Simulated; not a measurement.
Runs of the program on PtSe. Symmetry: P-6m2, No. 187, hexagonal system. The conventional cell has a = 3.702 Å, b = 3.702 Å, c = 3.613 Å, α = 90.00°, β = 90.00°, γ = 120.00°. Pt (site symmetry -6m2) is surrounded by 6 Se at 2.80 Å. Se (site symmetry -6m2) is surrounded by 6 Pt at 2.80 Å. The cell comes from a database or a generator and needn't be the stable form of this composition.

| task | level | spin | cell | cutoff (eV) | points for each segment of the path | gap on the mesh (eV) | pressure (GPa) | relaxed volume (Å³/atom) |
| --- | --- | --- | --- | --- | --- | --- | --- | --- |
| relaxation of cell and atoms | revPBE | off | relaxed | 420 | - | none | 0.0 | (c) |
| relaxation of cell and atoms | RPBE | off | relaxed | 420 | - | none | 0.0 | (b) |
| band structure | PBE | SOC, no magnetisation | as given | 420 | 14 | none | -10.9 | - |
| band structure | PBE | off | as given | 420 | 14 | none | (a) | - |
| relaxation of cell and atoms | BLYP | off | relaxed | 420 | - | none | 0.0 | 20.69 |
| relaxation of cell and atoms | PBEsol | off | relaxed | 420 | - | none | 0.0 | 18.43 |
| relaxation of cell and atoms | r2SCAN | off | relaxed | 500 | - | none | 0.0 | 18.79 |
| relaxation of cell and atoms | LDA | off | relaxed | 420 | - | none | 0.0 | 18.07 |
| relaxation of cell and atoms | PBE | off | relaxed | 420 | - | none | 0.0 | 19.27 |

Alike in all rows: potentials or basis built-in PAW; k mesh 8 × 8 × 7; smearing fermi-dirac 0.05 eV.

Question: Fill in the values left out.

Answer: (a) -11.4; (b) 19.70; (c) 19.57.

Caveats: the plane-wave basis is chosen anew once the cell has moved, so the energies of steps on either side of that aren't comparable (some runs); the PAW data sets come from PBE, with cores solved anew for the run's functional, which leaves a small shift of forces and pressure (some runs); spin-orbit coupling is left out, which moves the levels of the heavy elements (some runs); the volume moved by over 15 % (some runs).

A k mesh can miss the band edges, and rows without SOC leave out spin-orbit coupling on Pt, Se.

A gap of «none» marks a metal or a gap under the smearing width.

Cost: 9 timed runs behind this (inputs of 2 atoms) took 7.2 to 31 s of wall time each (median 16 s), on 2 threads of Arm Neoverse V1. Of these: PBE band structure, 7.2 s; revPBE cell relaxation, 15 s; RPBE cell relaxation, 16 s; LDA cell relaxation, 19 s; PBEsol cell relaxation, 20 s; r2SCAN cell relaxation, 31 s. Launch command: `dft run input.yaml --threads 2 --pin off --max-ram 5632MiB --backend cpu --events-out ev --progress --plain --runs-dir out`. The times give a sense of scale, and aren't a controlled comparison. The hosts were shared, and the program was a development build.
